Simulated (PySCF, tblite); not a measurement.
# C₃H₇GeNS: geometry, infrared bands and NMR shifts

Wanted: the infrared bands and NMR shifts of C₃H₇GeNS (`[GeH3][N]=C1CSC1`), by calculation.

The runs use tblite 0.8.0 and PySCF 2.14.0, with density-fitted response routines of our own; the level of theory stands in each step. All values are computed, except where a source is named. Atoms count from 0, in the outputs and in this text.

## (1) The molecule as given

13 atoms, charge 0, multiplicity 1; geometry from: force field or distance geometry start.

Bonds of the start (Å): Ge0–N1 1.83, N1–C2 1.27, C2–C3 1.52, C3–S4 1.80, S4–C5 1.78, C5–C2 1.47, Ge0–H6 1.56, Ge0–H7 1.53, Ge0–H8 1.57, C3–H9 1.11, C3–H10 1.12, C5–H11 1.13, C5–H12 1.11.

## (2) Optimising the geometry with GFN2-xTB

The job: settings as JSON, then the geometry in Å.

```
{"job": {"kind": "relax", "xc": "GFN2-xTB", "basis": "xTB"}, "charge": 0, "multiplicity": 1}
Ge     2.293000     0.174800    -0.117200
N      0.604100     0.715100    -0.569800
C     -0.497300     0.206000    -0.184600
C     -1.913200     0.618800    -0.533400
S     -2.632700    -0.912700     0.084000
C     -0.954100    -0.901300     0.668000
H      2.736800     0.603700     1.310300
H      2.571800    -1.325600    -0.252700
H      3.263200     0.902200    -1.107500
H     -2.020900     0.790900    -1.625200
H     -2.179800     1.536200     0.052400
H     -0.886100    -0.562800     1.745100
H     -0.389200    -1.844800     0.512900
```

Command:

```console
OMP_NUM_THREADS=1 python probes_run.py task.json out
```

One launch serves the whole session: the jobs run in the order shown.

Output:

```text
step      E/eV     max force
  0    -490.78242    2.906
  1    -490.96758    1.833
  2    -491.02279    0.990
  3    -491.05874    0.545
  4    -491.10095    0.618
  5    -491.11411    0.394
  6    -491.12431    0.186
  7    -491.12815    0.190
  8    -491.13468    0.235
  9    -491.13845    0.152
 10    -491.14109    0.153
 11    -491.14285    0.139
 12    -491.14482    0.157
 13    -491.14711    0.184
 14    -491.14932    0.158
 15    -491.15064    0.090
 16    -491.15124    0.057
 17    -491.15158    0.055
 18    -491.15191    0.062
 19    -491.15228    0.065
 20    -491.15273    0.061
 21    -491.15329    0.060
 22    -491.15397    0.067
 23    -491.15470    0.068
 24    -491.15543    0.073
 25    -491.15618    0.072
 26    -491.15698    0.080
 27    -491.15783    0.078
 28    -491.15867    0.073
 29    -491.15937    0.074
 30    -491.15993    0.077
 31    -491.16047    0.081
 32    -491.16113    0.089
 33    -491.16190    0.098
 34    -491.16268    0.096
 35    -491.16329    0.071
 36    -491.16367    0.040
 37    -491.16392    0.038
 38    -491.16413    0.039
 39    -491.16443    0.059
 40    -491.16485    0.068
 41    -491.16532    0.060
 42    -491.16566    0.040
 43    -491.16583    0.040
 44    -491.16597    0.042
 45    -491.16618    0.048
 46    -491.16694    0.075
 47    -491.16780    0.092
 48    -491.16889    0.074
 49    -491.16966    0.084
 50    -491.17010    0.091
 51    -491.17078    0.078
 52    -491.17134    0.070
 53    -491.17221    0.039
 54    -491.17241    0.038
 55    -491.17274    0.039
 56    -491.17292    0.031
 57    -491.17307    0.030
 58    -491.17316    0.029
 59    -491.17324    0.023
 60    -491.17329    0.016
 61    -491.17332    0.015
 62    -491.17336    0.015
 63    -491.17340    0.017
 64    -491.17345    0.020
 65    -491.17349    0.017
 66    -491.17353    0.021
 67    -491.17357    0.021
 68    -491.17365    0.031
 69    -491.17385    0.051
 70    -491.17423    0.067
 71    -491.17475    0.069
 72    -491.17529    0.066
 73    -491.17577    0.055
 74    -491.17595    0.084
 75    -491.17641    0.057
 76    -491.17702    0.060
 77    -491.17794    0.075
 78    -491.17967    0.090
 79    -491.18134    0.109
 80    -491.18310    0.095
 81    -491.17814    0.322
 82    -491.18531    0.055
 83    -491.18630    0.060
 84    -491.18374    0.263
 85    -491.18805    0.052
 86    -491.18897    0.042
 87    -491.18501    0.234
 88    -491.19009    0.029
 89    -491.19063    0.025
 90    -491.19088    0.102
 91    -491.19142    0.026
 92    -491.19158    0.025
 93    -491.19180    0.039
 94    -491.19190    0.032
 95    -491.19196    0.022
 96    -491.19201    0.011
 97    -491.19203    0.009
```

Step by step: (not every step is listed)

| step | energy from step 0 (eV) | largest force (eV/Å) |
| --- | --- | --- |
| 0 | 0.0000 | 2.9060 |
| 1 | -0.1852 | 1.8331 |
| 2 | -0.2404 | 0.9896 |
| 3 | -0.2763 | 0.5450 |
| 4 | -0.3185 | 0.6180 |
| 5 | -0.3317 | 0.3939 |
| 6 | -0.3419 | 0.1864 |
| 7 | -0.3457 | 0.1898 |
| 8 | -0.3523 | 0.2346 |
| 16 | -0.3688 | 0.0575 |
| 24 | -0.3730 | 0.0726 |
| 32 | -0.3787 | 0.0888 |
| 40 | -0.3824 | 0.0681 |
| 48 | -0.3865 | 0.0737 |
| 56 | -0.3905 | 0.0313 |
| 64 | -0.3910 | 0.0201 |
| 72 | -0.3929 | 0.0655 |
| 80 | -0.4007 | 0.0952 |
| 88 | -0.4077 | 0.0293 |
| 92 | -0.4092 | 0.0252 |
| 93 | -0.4094 | 0.0388 |
| 94 | -0.4095 | 0.0319 |
| 95 | -0.4095 | 0.0215 |
| 96 | -0.4096 | 0.0110 |
| 97 | -0.4096 | 0.0085 |

Close pairs (by a distance rule), those that changed most:

| bond | before (Å) | after (Å) | change (Å) |
| --- | --- | --- | --- |
| Ge0–H8 | 1.566 | 1.489 | -0.077 |
| Ge0–H6 | 1.555 | 1.489 | -0.066 |
| S4–C5 | 1.777 | 1.830 | +0.052 |
| C5–H11 | 1.131 | 1.090 | -0.041 |
| C2–C5 | 1.470 | 1.509 | +0.039 |
| C3–H10 | 1.121 | 1.089 | -0.032 |
| C3–S4 | 1.801 | 1.832 | +0.031 |
| N1–C2 | 1.273 | 1.244 | -0.029 |

The next job starts from the end point, and lists it.

## (3) Harmonic vibrations with GFN2-xTB

The job: settings as JSON, then the geometry in Å.

```
{"job": {"kind": "ir", "xc": "GFN2-xTB", "basis": "xTB"}, "charge": 0, "multiplicity": 1}
Ge     2.320781     0.248605     0.003358
N      0.613202     0.744588    -0.335034
C     -0.491843     0.209467    -0.132162
C     -1.853116     0.754082    -0.466290
S     -2.672633    -0.741048     0.203979
C     -0.901814    -1.106264     0.483416
H      2.842261     1.329860     0.884006
H      2.511495    -1.095638     0.650384
H      2.983264     0.284003    -1.329665
H     -2.033194     0.898772    -1.530278
H     -2.117400     1.662051     0.073440
H     -0.650267    -1.204310     1.539171
H     -0.555126    -1.983681    -0.062053
```

Output:

```text
mode    cm-1     km/mol
  1      51.6      8.70
  2      81.8      1.07
  3      92.7      0.85
  4     161.1      9.87
  5     316.7      4.91
  6     412.1      1.25
  7     445.8     14.30
  8     572.7    135.38
  9     580.3    135.99
 10     618.2     70.51
 11     726.0      5.22
 12     737.0     13.04
 13     762.6    420.41
 14     784.5      0.14
 15     825.9    108.52
 16     829.5    118.85
 17     871.1      3.82
 18     909.5      5.87
 19     947.8      0.03
 20    1034.7      3.09
 21    1097.6     28.15
 22    1144.3      7.54
 23    1164.5     26.62
 24    1395.7      5.02
 25    1400.6      6.53
 26    1791.4    426.72
 27    1940.0    251.02
 28    2069.5    326.09
 29    2107.3    398.09
 30    2972.6      5.49
 31    2980.5      6.22
 32    2985.7      1.99
 33    2996.7      4.65
```

The strongest bands and the atoms that carry them (share of the mass-weighted mode):

| cm⁻¹ | km/mol | atoms |
| --- | --- | --- |
| 573 | 135.4 | H7 26 %, N1 18 %, S4 18 %, C3 12 % |
| 580 | 136.0 | H8 34 %, H6 34 %, H7 12 %, N1 12 % |
| 763 | 420.4 | H6 37 %, H8 36 %, H7 23 % |
| 830 | 118.8 | H8 48 %, H6 37 %, H7 12 % |
| 1791 | 426.7 | C2 59 %, N1 40 % |
| 1940 | 251.0 | H7 90 % |
| 2070 | 326.1 | H8 47 %, H6 44 % |
| 2107 | 398.1 | H6 51 %, H8 48 % |

## (4) Nuclear shieldings: PBE0/pcSseg-1

Same as in step 3 but for these lines:

```diff
@@ -1,2 +1,2 @@
-{"job": {"kind": "ir", "xc": "GFN2-xTB", "basis": "xTB"}, "charge": 0, "multiplicity": 1}
+{"job": {"kind": "nmr", "xc": "PBE0", "basis": "pcSseg-1"}, "charge": 0, "multiplicity": 1}
 Ge     2.320781     0.248605     0.003358
```

With the program's defaults for keys left out, this is: GIAO PBE0/pcSseg-1 NMR shielding, non-relativistic, gas phase.

Output:

```text
coarse grid: 51696 points
cycle   1  E = -2647.4909486896  dE =  1.418e-01  |g| = 9.202e-01  |ddm| = 3.563e+00
cycle   2  E = -2647.4053874647  dE =  8.556e-02  |g| = 1.081e+00  |ddm| = 1.208e+00
cycle   3  E = -2647.5473376426  dE = -1.420e-01  |g| = 2.889e-01  |ddm| = 9.311e-01
cycle   4  E = -2647.5646086721  dE = -1.727e-02  |g| = 7.261e-02  |ddm| = 2.633e-01
cycle   5  E = -2647.5653969910  dE = -7.883e-04  |g| = 1.102e-02  |ddm| = 6.160e-02
cycle   6  E = -2647.5654230503  dE = -2.606e-05  |g| = 4.728e-03  |ddm| = 1.804e-02
cycle   7  E = -2647.5654285555  dE = -5.505e-06  |g| = 7.955e-04  |ddm| = 5.493e-03
final grid: 107008 points
cycle   8  E = -2647.5654083625  dE =  2.219e-08  |g| = 8.970e-04  |ddm| = 1.919e-03
cycle   9  E = -2647.5654081363  dE =  2.262e-07  |g| = 1.341e-03  |ddm| = 1.941e-03
cycle  10  E = -2647.5654085403  dE = -4.040e-07  |g| = 2.113e-04  |ddm| = 1.287e-03
cycle  11  E = -2647.5654085499  dE = -9.573e-09  |g| = 4.187e-05  |ddm| = 1.918e-04
cycle  12  E = -2647.5654085503  dE = -4.234e-10  |g| = 7.170e-06  |ddm| = 5.030e-05
converged SCF energy = -2647.5654085503

GIAO shielding tensors (ppm)
atom      isotropic    diamagn.    paramagn.     s11        s22        s33       span
  0 Ge    1515.744    2756.521   -1240.777   1440.644   1462.159   1644.429    203.785
  1 N      -98.776     333.360    -432.136   -422.083   -109.078    234.833    656.916
  2 C        8.142     251.654    -243.511    -90.791      9.629    105.589    196.380
  3 C      131.903     251.629    -119.727     96.054    136.444    163.209     67.155
  4 S      625.454    1054.312    -428.858    367.925    589.936    918.501    550.576
  5 C      134.395     252.453    -118.058    100.518    139.992    162.673     62.155
  6 H       27.195      29.098      -1.903     20.910     22.447     38.229     17.319
  7 H       26.848      29.315      -2.468     19.832     23.270     37.441     17.609
  8 H       27.180      29.077      -1.897     20.908     22.410     38.224     17.315
  9 H       27.407      29.112      -1.705     23.164     26.535     32.523      9.358
 10 H       27.398      29.120      -1.723     23.167     26.531     32.495      9.327
 11 H       27.577      30.273      -2.697     22.705     27.871     32.153      9.448
 12 H       27.587      30.271      -2.684     22.715     27.884     32.163      9.448
```

Run time: 48 s. Hardware: 1 thread of Arm Neoverse N1, shared host; peak memory 0.83 GiB.

Shifts follow as δ = σ(reference) − σ, with reference shieldings (ppm) from runs at the same level and on the same kind of geometry: 1H TMS 31.72, 13C TMS 186.9, 15N NH3 267.7, 33S CS2 504, 73Ge GeMe4 1331. The references are single molecules in the gas phase, so shifts against H2O, NH3, PH3, H3PO4 or CFCl3 are not on the usual liquid scales and can be off by tens of ppm. Atoms listed in one row are averaged.

| atoms | environment | σ (ppm) | δ (ppm) |
| --- | --- | --- | --- |
| C2 | C=N carbon | 8.1 | 178.8 |
| C3 | sp3 CH2 bonded to S | 131.9 | 55.0 |
| C5 | sp3 CH2 bonded to S | 134.4 | 52.5 |
| H6, H7, H8 | hydrogen on a germanium bonded to N | 27.07 | 4.64 |
| H9, H10 | hydrogen on an sp3 CH2 bonded to S | 27.40 | 4.31 |
| H11, H12 | hydrogen on an sp3 CH2 bonded to S | 27.58 | 4.14 |
| Ge0 | germanium bonded to N, 3 H | 1516 | -185 |
| N1 | imine nitrogen | -98.8 | 366.5 |
| S4 | sulfide sulfur | 625 | -122 |

The run also stored atomic charges by several schemes (e):

| atoms | Mulliken | IAO | Hirshfeld | ESP fit |
| --- | --- | --- | --- | --- |
| Ge0 | 0.44 | 0.62 | 0.35 | 0.52 |
| N1 | -0.63 | -0.50 | -0.25 | -0.64 |
| C2 | 0.07 | 0.21 | 0.10 | 0.48 |
| C3 | -0.21 | -0.36 | -0.08 | -0.22 |
| S4 | -0.05 | 0.04 | -0.03 | -0.22 |
| C5 | -0.24 | -0.39 | -0.08 | -0.17 |

Mayer bond orders: Ge0–N1 0.88, N1–C2 1.94, C2–C3 0.98, C3–S4 1.00, S4–C5 1.00, C5–C2 0.97.

Ring of atoms C2, C3, S4, C5: NICS(0) 2.4, NICS(1) -0.4, NICS(1)zz 2.2 ppm (means of both faces).

Orbitals, density, ELF and potential are computed afterwards from the orbital file.

Frontier orbitals at PBE0/pcSseg-1, with the share of their density that lies nearest to each atom:

| orbital | energy (eV) | lies on |
| --- | --- | --- |
| HOMO | -6.59 | S4 79 % |
| LUMO | -0.75 | C2 37 %; N1 28 % |

ELF in a plane through or near 7 of the atoms.

Ten even steps from '0' (0.00) to '9' (1.00):
```
0000000000000000000000000000
0000000000000000000000000000
0000000000000000000000000000
0000000000000000000000000000
0000038996000012210011100000
0000299999200136532245531000
0000499999500254266667863100
0000399999400241678423984100
0000158766310268566262874100
0000021242342367714422752000
0000121656387847676885310000
0000132342556774947252000000
0000123211685753631351000000
0000012211589840146641000000
0000000000378730023320000000
0000000000146410000000000000
0000000000000000000000000000
0000000000000000000000000000
0000000000000000000000000000
0000000000000000000000000000
```
The map spans 11.1 Å across and 8.7 Å up, centred on the molecule. Atoms in the plane (x, y in Å): Ge0 (-2.3, -0.2), N1 (-0.6, -0.8), C2 (0.5, -0.2), C3 (1.9, -0.9), S4 (2.7, 0.8), C5 (0.9, 1.2), H7 (-2.5, 1.3).

On the surface of density 0.002 e/bohr³ the electrostatic potential runs from -1.25 V near N1 to 1.19 V near Ge0.

## (5) Summary of results

```
                                                              quantity                  value
                             strongest single infrared mode (GFN2-xTB)  1791 cm⁻¹, 427 km/mol
                                          zero-point energy (GFN2-xTB)          54.0 kcal/mol
                                13C shifts against TMS (PBE0/pcSseg-1)  178.8, 55.0, 52.5 ppm
1H shifts against TMS (PBE0/pcSseg-1, means over atoms taken as alike)   4.64, 4.31, 4.14 ppm
                             73Ge shifts against GeMe4 (PBE0/pcSseg-1)               -185 ppm
                                15N shifts against NH3 (PBE0/pcSseg-1)              366.5 ppm
                                33S shifts against CS2 (PBE0/pcSseg-1)               -122 ppm
                                 surface potential, least and greatest     -1.25 V and 1.19 V
```

**Reading.** The optimisation took 97 steps and gained 0.410 eV; among the close pairs (by a distance rule), Ge0–H8 changed most, from 1.566 to 1.489 Å. All 33 modes are real, so the xTB geometry is a minimum. The strongest single mode, at 1791 cm⁻¹, moves mainly C2 and N1. Unscaled tight-binding wavenumbers are off by several per cent, some by more. Its intensities can rank the bands wrongly. At PBE0/pcSseg-1: Shielding is most anisotropic at N1 (span 657 ppm, paramagnetic term -432 ppm). By nearest atom (PBE0/pcSseg-1), the HOMO sits on S4 79 % and the LUMO on C2 37 %; N1 28 %. Spin-orbit coupling is left out, which matters for shieldings and couplings at and beside the heavy atoms.
